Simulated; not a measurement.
Below is the output of a Python script on the program's Python interface that makes a ladder of methods at one geometry of C2H5NOSe, SMILES NC1(O)C[Se]1. Write a script that gives it. Level of theory (for the species named): Hartree-Fock, def2-SVP basis, multiplicity 1. The script varies functional: hf, pbe, revpbe, b3lyp.

```xyz
10

N    -1.2315   -0.6615   -0.0958
C     0.1346   -0.3208    0.0835
O     0.7147   -0.9372    1.1650
C     0.6376    1.0767   -0.1755
Se    1.2307   -0.2130   -1.5654
H    -1.8113   -0.1181    0.6512
H    -1.5782   -0.2111   -1.0123
H     0.8479   -1.8806    0.9285
H     1.3643    1.4623    0.5443
H    -0.2256    1.7520   -0.5205
```

```console
$ python c2h5nose_methods.py
functional    E (Ha)        dipole (D)   HOMO (eV)  LUMO (eV)
hf           -2607.288448     1.943      -8.983      3.182
pbe          -2609.661432     1.631      -4.990     -1.263
revpbe       -2610.005624     1.627      -4.961     -1.208
b3lyp        -2610.291064     1.631      -5.949     -0.583
```

One script that gives this output:

Script `c2h5nose_methods.py`:
```python
"""C2H5NOSe at several levels of theory."""

from pathlib import Path

import dft as az
from ase import Atoms
import numpy as np

BASIS = "def2-SVP"

atoms = Atoms(["N", "C", "O", "C", "Se", "H", "H", "H", "H", "H"], positions=[
    (-1.2315, -0.6615, -0.0958),
    (0.1346, -0.3208, 0.0835),
    (0.7147, -0.9372, 1.165),
    (0.6376, 1.0767, -0.1755),
    (1.2307, -0.213, -1.5654),
    (-1.8113, -0.1181, 0.6512),
    (-1.5782, -0.2111, -1.0123),
    (0.8479, -1.8806, 0.9285),
    (1.3643, 1.4623, 0.5443),
    (-0.2256, 1.752, -0.5205),
])
molecule = az.Crystal.molecule_from_ase(atoms)

setup = molecule.calculation().basis(gaussian=BASIS)

print("functional    E (Ha)        dipole (D)   HOMO (eV)  LUMO (eV)")
for name in ["hf", "pbe", "revpbe", "b3lyp"]:
    r = setup.functional(name).forces().orbitals().run(threads=1, pin="off", runs_dir="runs").report
    lines = Path(r["orbitals_path"]).read_text().splitlines()
    field_of = lambda key: [line.split("=")[1].strip() for line in lines if line.startswith(key)]
    orbitals = [(27.211386 * float(e), s, float(n)) for e, s, n in zip(field_of("Ene="), field_of("Spin="), field_of("Occup="))]
    homo = max(e for e, _, n in orbitals if n > 0.5)
    lumo = min(e for e, _, n in orbitals if n < 0.5)
    dipole = 4.803205 * np.linalg.norm(r["charge_distribution"]["dipole_moment_e_ang"])
    print(f"{name:10s} {r['free_energy_ev'] / 27.211386246:14.6f} {dipole:9.3f} {homo:11.3f} {lumo:10.3f}")
```

Reading the output:
- Total energies depend on the basis set; only differences at equal settings carry meaning.
- The geometry is a force-field or estimated start, not a minimum of this method, and the basis set is short of its limit. A lower total doesn't mark the better method: functionals have no common bound, and MP2 and coupled cluster aren't variational.
- b3lyp holds the VWN-RPA fit, as in Gaussian; the form of ORCA and Turbomole is b3lyp5.
- Levels such as HOMO and LUMO are orbital energies: with these approximate functionals they aren't the ionisation energy and electron affinity, and their gap isn't the fundamental gap.
- The whole script took 18 s on 1 thread of Arm Neoverse V1 (shared host), peak memory 0.33 GiB.
